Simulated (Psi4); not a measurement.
# PBE0/def2-SVPD (core potential) run of MoO3 (molybdenum trioxide)

Aim: the vertical singlet–triplet gap of MoO3 (molybdenum trioxide) at PBE0/def2-SVPD (core potential), from 2 runs. 

The results are computed with Psi4 1.11.

## 1. The structure to begin with

MoO3 has 4 atoms, charge 0, and is taken as a singlet. As SMILES, `[O]=[Mo](=[O])=[O]`. Geometry: relaxed at PBE0-D4/def2-TZVP.

Bond lengths: O1–Mo2 1.692 Å, Mo2–O3 1.692 Å, Mo2–O4 1.692 Å. Angles: O1–Mo2–O3 110.3°, O1–Mo2–O4 110.3°, O3–Mo2–O4 110.3°.

## 2. Energy and gradient at PBE0/def2-SVPD (core potential)

calc.dat

```
memory 1600 MB

molecule {
  0 1
  O     -0.968000    -0.149800     1.262500
  Mo    -0.138100    -0.336500    -0.200300
  O      1.507000    -0.607600     0.088800
  O     -0.345200     1.033600    -1.171400
  symmetry c1
  no_reorient
  no_com
}

set globals {
  basis                def2-SVPD
  puream               true
  e_convergence        1e-09
  d_convergence        1e-08
  scf_type             pk
  dft_radial_points    99
  dft_spherical_points 590
}

result, w = gradient('pbe0', return_wfn=True)
print_variables()
```

Launch:

```sh
$ psi4 -i calc.dat -o calc.out -n 1
```

calc.out:

```text
[...]
    !!!  WARNING: ECP capability is in beta. Please check occupations closely.  !!!
[...]
  Running in c1 symmetry.
[...]
  Nuclear repulsion =  141.662163783728431
[...]
  Multiplicity = 1
[...]
  Nalpha       = 19
  Nbeta        = 19
[...]
    Number of basis functions: 103
[...]
   @RKS iter   1:  -292.24370196723885    4.38620e-01   1.65065e-02 ADIIS/DIIS
[...]
   @RKS iter  14:  -293.50847549846804   -5.51381e-12   7.82641e-09 DIIS
[...]
    Orbital Energies [Eh]
    ---------------------
    Doubly Occupied:
       1A    -19.251695     2A    -19.251681     3A    -19.251658
       4A     -2.735281     5A     -1.737381     6A     -1.737368
       7A     -1.725132     8A     -0.955338     9A     -0.938312
      10A     -0.938296    11A     -0.468753    12A     -0.468748
      13A     -0.441222    14A     -0.441202    15A     -0.437948
      16A     -0.361536    17A     -0.345062    18A     -0.345060
      19A     -0.338943
[...]
  @RKS Final Energy:  -293.50847549846804
   => Energetics <=
    Nuclear Repulsion Energy =            141.6621637837284311
    One-Electron Energy =                -708.0158274181040952
    Two-Electron Energy =                 298.1637210956120612
    DFT Exchange-Correlation Energy =     -25.3185329597045090
    Empirical Dispersion Energy =           0.0000000000000000
    VV10 Nonlocal Energy =                  0.0000000000000000
    Total Energy =                       -293.5084754984680444
[...]
 Multipole Moments:
 ------------------------------------------------------------------------------------
     Multipole            Electronic (a.u.)      Nuclear  (a.u.)        Total (a.u.)
 ------------------------------------------------------------------------------------
 L = 1.  Multiply by 2.5417464519 to convert [e a0] to [Debye]
 Dipole X            :         -0.0064215           -0.7237651           -0.7301866
 Dipole Y            :          3.1833762           -4.7269609           -1.5435847
 Dipole Z            :          1.6418857           -2.5794762           -0.9375905
 Magnitude           :                                                    1.9480509
[...]
  -Total Gradient:
     Atom            X                  Y                   Z
    ------   -----------------  -----------------  -----------------
       1        0.000176068657    -0.000494867917    -0.000949456463
       2        0.000835040977     0.001876185887     0.001056808391
       3       -0.000999305124    -0.000267135430    -0.000373229170
       4       -0.000064962606    -0.001097953086     0.000283194635
[...]
```

It took 33 s on 1 thread of Intel Xeon Platinum 8259CL at 2.50GHz (Skylake/Cascade Lake), shared host; peak memory 0.63 GiB.

## 3. The triplet

calc.py

```python
import psi4

psi4.set_memory(1600000000)
psi4.set_num_threads(1)
psi4.core.set_output_file('output.dat', False)

molecule = psi4.geometry("""
0 3
O     -0.968000    -0.149800     1.262500
Mo    -0.138100    -0.336500    -0.200300
O      1.507000    -0.607600     0.088800
O     -0.345200     1.033600    -1.171400
symmetry c1
no_reorient
no_com
""")

options = {'basis': 'def2-SVPD', 'reference': 'uks', 'puream': True, 'e_convergence': 1e-09, 'd_convergence': 1e-08, 'scf_type': 'pk', 'dft_radial_points': 99, 'dft_spherical_points': 590, 'maxiter': 100}
psi4.set_options(options)

E, wfn = psi4.gradient("PBE0", molecule=molecule, return_wfn=True)
psi4.oeprop(wfn, "QUADRUPOLE", "DIPOLE", "MULLIKEN_CHARGES", title="PBE0")
print('gradient / Eh bohr^-1')
print(E.np.round(6))
print(f'energy = {wfn.energy():.10f} Eh')
for k, v in sorted(psi4.core.scalar_variables().items()):
    print(f'{k:45s} {v:18.10f}')
```

Launch:

```sh
$ python calc.py
```

output.dat, cut to the lines that bear on the results:

```text
[...]
    !!!  WARNING: ECP capability is in beta. Please check occupations closely.  !!!
[...]
  Running in c1 symmetry.
[...]
  Nuclear repulsion =  141.662163783728431
[...]
  Multiplicity = 3
[...]
  Nalpha       = 20
  Nbeta        = 18
[...]
    Number of basis functions: 103
[...]
   @UKS iter   1:  -292.63766593538998    4.46556e-02   1.30276e-02 DIIS/ADIIS
[...]
   @UKS iter  33:  -293.42898204868430   -1.29603e-11   7.03545e-09 DIIS
[...]
   @S^2 Observed:                2.037577017E+00
[...]
  @UKS Final Energy:  -293.42898204868430
   => Energetics <=
    Nuclear Repulsion Energy =            141.6621637837284311
    One-Electron Energy =                -707.2310836981432658
    Two-Electron Energy =                 297.4387995662101503
    DFT Exchange-Correlation Energy =     -25.2988617004795593
    Empirical Dispersion Energy =           0.0000000000000000
    VV10 Nonlocal Energy =                  0.0000000000000000
    Total Energy =                       -293.4289820486843041
[...]
  -Total Gradient:
     Atom            X                  Y                   Z
    ------   -----------------  -----------------  -----------------
       1       -0.000689376272     0.003850993533     0.005964447155
       2        0.063230457164     0.039578731818    -0.041140964478
       3       -0.068983306500     0.011609677865    -0.008008225713
       4        0.006389832396    -0.055026269036     0.043201833656
[...]
 Multipole Moments:
 ------------------------------------------------------------------------------------
     Multipole            Electronic (a.u.)      Nuclear  (a.u.)        Total (a.u.)
 ------------------------------------------------------------------------------------
 L = 1.  Multiply by 2.5417464519 to convert [e a0] to [Debye]
 Dipole X            :          0.7259349           -0.7237651            0.0021698
 Dipole Y            :          4.1144540           -4.7269609           -0.6125070
 Dipole Z            :          1.7803875           -2.5794762           -0.7990887
 Magnitude           :                                                    1.0068328
 L = 2.  Multiply by 1.3450342976 to convert [e a0^2] to [Debye ang]
 Quadrupole XX       :       -125.7503940           96.0076882          -29.7427059
 Quadrupole XY       :         31.0415579          -29.8861525            1.1554054
[...]
  Mulliken Charges: (a.u.)
   Center  Symbol    Alpha    Beta     Spin     Total
[...]
```

Standard output:

```text
gradient / Eh bohr^-1
[[-0.000689  0.003851  0.005964]
 [ 0.06323   0.039579 -0.041141]
 [-0.068983  0.01161  -0.008008]
 [ 0.00639  -0.055026  0.043202]]
energy = -293.4289820487 Eh
CURRENT ENERGY                                   -293.4289820487
CURRENT REFERENCE ENERGY                         -293.4289820487
DD SOLVATION ENERGY                                 0.0000000000
DFT FUNCTIONAL TOTAL ENERGY                      -293.4289820487
DFT TOTAL ENERGY                                 -293.4289820487
DFT VV10 ENERGY                                     0.0000000000
DFT XC ENERGY                                     -25.2988617005
GRID ELECTRONS ALPHA                               20.0000002582
GRID ELECTRONS BETA                                17.9999998073
GRID ELECTRONS TOTAL                               38.0000000655
NUCLEAR REPULSION ENERGY                          141.6621637837
ONE-ELECTRON ENERGY                              -707.2310836981
PCM POLARIZATION ENERGY                             0.0000000000
PE ENERGY                                           0.0000000000
SCF ITERATION ENERGY                             -293.4289820487
SCF ITERATIONS                                     33.0000000000
SCF TOTAL ENERGY                                 -293.4289820487
TWO-ELECTRON ENERGY                               297.4387995662
XC GRID RADIAL POINTS                              99.0000000000
XC GRID SPHERICAL POINTS                          590.0000000000
XC GRID TOTAL POINTS                           225733.0000000000
```

Run time: 77 s. Hardware: 1 thread of Intel Xeon Platinum 8259CL at 2.50GHz (Skylake/Cascade Lake), shared host; peak memory 0.64 GiB.

## 4. Results

At PBE0/def2-SVPD (core potential):

| quantity | value |
| --- | --- |
| singlet: total energy | -293.50848 Eh |
| singlet: dipole moment | 4.95 D |
| singlet: HOMO energy | -9.22 eV |
| singlet: LUMO energy | -4.81 eV |
| singlet: HOMO–LUMO gap | 4.41 eV |
| singlet: largest force on an atom | 0.119 eV/Å |
| triplet: total energy | -293.42898 Eh |
| triplet: dipole moment | 2.56 D |
| triplet: HOMO energy (highest over α and β) | -7.13 eV |
| triplet: LUMO energy (lowest over α and β) | -7.07 eV |
| triplet: ⟨S²⟩ | 2.038 |
| triplet: largest force on an atom | 4.381 eV/Å |
| vertical energy of the triplet above the singlet | 2.163 eV |

**Reading.** At this shape the triplet lies 2.16 eV (209 kJ/mol) above the singlet.
